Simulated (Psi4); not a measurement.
**SiCNF2 (SMILES N#C[Si](F)F) at U-wB97X/aug-cc-pVDZ**

Aim: the vertical ionisation energy of SiCNF2 at U-wB97X/aug-cc-pVDZ, from 2 runs. The job is set up through a Python script.

The results are computed with Psi4 1.11.

10 further runs of the same task are left out: 8 that didn't finish, 2 set aside as unsound or not needed.

## 1. The structure to begin with

The species is SiCNF2 (5 atoms), meant as a doublet with charge 0. As SMILES, `N#C[Si](F)F`. The coordinates come from a PBE0-D4/def2-TZVP relaxation.

Bond lengths: N1–C2 1.152 Å, C2–Si3 1.842 Å, Si3–F4 1.580 Å, Si3–F5 1.580 Å. Angles: N1–C2–Si3 172.4°, C2–Si3–F4 107.6°, C2–Si3–F5 107.6°, F4–Si3–F5 108.8°.

## 2. A single-point energy at U-wB97X/aug-cc-pVDZ

cf2nsi.xyz

```xyz
5
CF2NSi
N      1.426100    -1.103800     1.364300
C      0.743000    -0.566400     0.607500
Si    -0.192800     0.214100    -0.773500
F     -1.655600    -0.382400    -0.757500
F     -0.270900     1.764900    -0.482300
```

run.py

```python
import psi4

psi4.set_memory('2200 MB')
psi4.set_num_threads(1)
psi4.set_output_file('psi4.out', False)

with open('cf2nsi.xyz') as f:
    atoms = ''.join(f.readlines()[2:])
mol = psi4.geometry('0 2\n' + atoms + 'symmetry c1')

options = {'basis': 'aug-cc-pVDZ', 'reference': 'uks', 'puream': True, 'e_convergence': 1e-09, 'd_convergence': 1e-08, 'scf_type': 'pk', 'dft_radial_points': 99, 'dft_spherical_points': 590, 'maxiter': 100}
psi4.set_options(options)

E, wfn = psi4.energy("wb97x", molecule=mol, return_wfn=True)
psi4.oeprop(wfn, "LOWDIN_CHARGES", "MULLIKEN_CHARGES", "WIBERG_LOWDIN_INDICES", title="WB97X")
print(f'wb97x energy: {E:.10f} Eh')
```

On the command line:

```bash
$ python run.py
```

psi4.out:

```text
[...]
  Running in c1 symmetry.
[...]
  Nuclear repulsion =  200.026103011271232
[...]
  Multiplicity = 2
[...]
  Nalpha       = 23
  Nbeta        = 22
[...]
    Number of basis functions: 119
[...]
   @UKS iter   1:  -581.80814623343019   -8.68731e-01   5.71058e-03 DIIS/ADIIS
[...]
   @UKS iter  17:  -582.03908697894258   -7.04858e-12   9.98234e-09 DIIS
[...]
   @S^2 Observed:                7.517674533E-01
[...]
    Orbital Energies [Eh]
    ---------------------
    Alpha Occupied:
       1A    -66.295765     2A    -24.813035     3A    -24.813031
       4A    -14.459053     5A    -10.329994     6A     -5.531059
       7A     -3.888539     8A     -3.887797     9A     -3.886598
      10A     -1.385164    11A     -1.365699    12A     -1.073747
      13A     -0.771518    14A     -0.675038    15A     -0.659287
      16A     -0.629093    17A     -0.595905    18A     -0.595730
      19A     -0.579464    20A     -0.515207    21A     -0.493812
      22A     -0.490538    23A     -0.380094
    Alpha Virtual:
      24A      0.023198    25A      0.024756    26A      0.053759
[...]
  @UKS Final Energy:  -582.03908697894258
   => Energetics <=
    Nuclear Repulsion Energy =            200.0261030112712319
    One-Electron Energy =               -1201.5258586852523877
    Two-Electron Energy =                 459.2369781834499918
    DFT Exchange-Correlation Energy =     -39.7763094884114139
    Empirical Dispersion Energy =           0.0000000000000000
    VV10 Nonlocal Energy =                  0.0000000000000000
    Total Energy =                       -582.0390869789425778
[...]
 Multipole Moments:
 ------------------------------------------------------------------------------------
     Multipole            Electronic (a.u.)      Nuclear  (a.u.)        Total (a.u.)
 ------------------------------------------------------------------------------------
 L = 1.  Multiply by 2.5417464519 to convert [e a0] to [Debye]
 Dipole X            :         -1.7578945            1.5428249           -0.2150696
 Dipole Y            :          1.3429289           -1.0932037            0.2497252
 Dipole Z            :         -1.6336156            0.7669656           -0.8666500
 Magnitude           :                                                    0.9272000
[...]
  Mulliken Charges: (a.u.)
   Center  Symbol    Alpha    Beta     Spin     Total
       1     N     3.58784  3.54585  0.04199 -0.13369
       2     C     3.06105  2.98301  0.07804 -0.04406
       3    SI     6.80458  5.93867  0.86591  1.25675
       4     F     4.77327  4.76624  0.00703 -0.53950
       5     F     4.77326  4.76623  0.00703 -0.53950
   Total alpha = 23.00000, Total beta = 22.00000, Total charge =  0.00000
  Lowdin Charges: (a.u.)
   Center  Symbol    Alpha    Beta     Spin     Total
       1     N     3.51837  3.48069  0.03768  0.00094
[...]
```

The script printed:

```text
wb97x energy: -582.0390869789 Eh
```

Run time: 57 s. Hardware: 1 thread of AMD EPYC 7R43 (Zen 3), shared host; peak memory 0.93 GiB.

## 3. The singlet cation: energy and forces at wB97X/aug-cc-pVDZ

job.py

```python
import psi4

psi4.set_memory('2200 MB')
psi4.set_num_threads(1)
psi4.core.set_output_file('output.dat', False)

m = psi4.geometry("""
1 1
N      1.426100    -1.103800     1.364300
C      0.743000    -0.566400     0.607500
Si    -0.192800     0.214100    -0.773500
F     -1.655600    -0.382400    -0.757500
F     -0.270900     1.764900    -0.482300
units angstrom
symmetry c1
no_reorient
no_com
""")

options = {'puream': True, 'e_convergence': 1e-09, 'd_convergence': 1e-08, 'scf_type': 'pk', 'dft_radial_points': 99, 'dft_spherical_points': 590}
psi4.set_options(options)

e_tot, wfn = psi4.gradient("wb97x/aug-cc-pVDZ", return_wfn=True)
psi4.oeprop(wfn, "QUADRUPOLE", "MULLIKEN_CHARGES", "DIPOLE", title="WB97X")
print('gradient / Eh bohr^-1')
print(e_tot.np.round(6))
print(f'energy = {wfn.energy():.10f} Eh')
for k, v in sorted(psi4.core.scalar_variables().items()):
    print(f'{k:45s} {v:18.10f}')
```

On the command line:

```bash
$ python job.py
```

output.dat:

```text
[...]
  Running in c1 symmetry.
[...]
  Nuclear repulsion =  200.026103011271260
[...]
  Multiplicity = 1
[...]
  Nalpha       = 22
  Nbeta        = 22
[...]
    Number of basis functions: 119
[...]
   @RKS iter   1:  -581.45159573592684   -5.12180e-01   5.41383e-03 DIIS/ADIIS
[...]
   @RKS iter  14:  -581.65046693430293   -3.29692e-12   4.06621e-09 DIIS
[...]
  @RKS Final Energy:  -581.65046693430293
   => Energetics <=
    Nuclear Repulsion Energy =            200.0261030112712604
    One-Electron Energy =               -1189.6337500105857998
    Two-Electron Energy =                 447.5335748547849448
    DFT Exchange-Correlation Energy =     -39.5763947897734312
    Empirical Dispersion Energy =           0.0000000000000000
    VV10 Nonlocal Energy =                  0.0000000000000000
    Total Energy =                       -581.6504669343029263
[...]
  -Total Gradient:
     Atom            X                  Y                   Z
    ------   -----------------  -----------------  -----------------
       1       -0.012087426589     0.010174041438    -0.018568556501
       2        0.004559850153    -0.009501217209     0.051166704634
       3        0.024238554379    -0.004785221423    -0.084643222750
       4       -0.006435461437     0.005237681755     0.026334262331
       5       -0.010456150819    -0.000986504114     0.025535414310
[...]
 Multipole Moments:
 ------------------------------------------------------------------------------------
     Multipole            Electronic (a.u.)      Nuclear  (a.u.)        Total (a.u.)
 ------------------------------------------------------------------------------------
 L = 1.  Multiply by 2.5417464519 to convert [e a0] to [Debye]
 Dipole X            :         10.6725525          -10.5767971            0.0957554
 Dipole Y            :         -7.9624614            8.1539793            0.1915179
 Dipole Z            :         14.5003756          -16.6146611           -2.1142855
 Magnitude           :                                                    2.1251003
 L = 2.  Multiply by 1.3450342976 to convert [e a0^2] to [Debye ang]
 Quadrupole XX       :       -177.1346525          154.9792561          -22.1553964
 Quadrupole XY       :         45.5196376          -45.4485989            0.0710387
[...]
  Mulliken Charges: (a.u.)
   Center  Symbol    Alpha    Beta     Spin     Total
       1     N     3.50373  3.50373  0.00000 -0.00747
       2     C     2.97153  2.97153  0.00000  0.05694
       3    SI     6.08393  6.08393  0.00000  1.83214
       4     F     4.72041  4.72041  0.00000 -0.44081
       5     F     4.72040  4.72040  0.00000 -0.44081
   Total alpha = 22.00000, Total beta = 22.00000, Total charge =  1.00000
```

On the terminal:

```text
gradient / Eh bohr^-1
[[-0.012087  0.010174 -0.018569]
 [ 0.00456  -0.009501  0.051167]
 [ 0.024239 -0.004785 -0.084643]
 [-0.006435  0.005238  0.026334]
 [-0.010456 -0.000987  0.025535]]
energy = -581.6504669343 Eh
CURRENT ENERGY                                   -581.6504669343
CURRENT REFERENCE ENERGY                         -581.6504669343
DD SOLVATION ENERGY                                 0.0000000000
DFT FUNCTIONAL TOTAL ENERGY                      -581.6504669343
DFT TOTAL ENERGY                                 -581.6504669343
DFT VV10 ENERGY                                     0.0000000000
DFT XC ENERGY                                     -39.5763947898
GRID ELECTRONS ALPHA                               21.9999978934
GRID ELECTRONS BETA                                21.9999978934
GRID ELECTRONS TOTAL                               43.9999957868
NUCLEAR REPULSION ENERGY                          200.0261030113
ONE-ELECTRON ENERGY                             -1189.6337500106
PCM POLARIZATION ENERGY                             0.0000000000
PE ENERGY                                           0.0000000000
SCF ITERATION ENERGY                             -581.6504669343
SCF ITERATIONS                                     14.0000000000
SCF TOTAL ENERGY                                 -581.6504669343
TWO-ELECTRON ENERGY                               447.5335748548
XC GRID RADIAL POINTS                              99.0000000000
XC GRID SPHERICAL POINTS                          590.0000000000
XC GRID TOTAL POINTS                           284142.0000000000
```

Run time: 2 min. Hardware: 1 thread of AMD EPYC 7R43 (Zen 3), shared host; peak memory 0.92 GiB.

## 4. Summary of results

Level: U-wB97X/aug-cc-pVDZ.

| quantity | value |
| --- | --- |
| doublet SiCNF2: total energy | -582.03909 Eh |
| doublet SiCNF2: dipole moment | 2.36 D |
| doublet SiCNF2: HOMO energy (highest over α and β) | -10.34 eV |
| doublet SiCNF2: LUMO energy (lowest over α and β) | -2.74 eV |
| doublet SiCNF2: ⟨S²⟩ | 0.752 |
| singlet cation: total energy | -581.65047 Eh |
| singlet cation: HOMO energy | -19.30 eV |
| singlet cation: LUMO energy | -10.62 eV |
| singlet cation: HOMO–LUMO gap | 8.68 eV |
| singlet cation: largest force on an atom | 4.534 eV/Å |
| vertical ionisation energy (to the singlet cation) | 10.575 eV |

The vertical ionisation energy comes to 10.57 eV (244 kcal/mol). Only the singlet of the ionised species was computed; a triplet could lie lower. Mulliken charges (singlet cation) run from -0.44 on F4 to +1.83 on Si3; in a basis this large or diffuse they mean little.
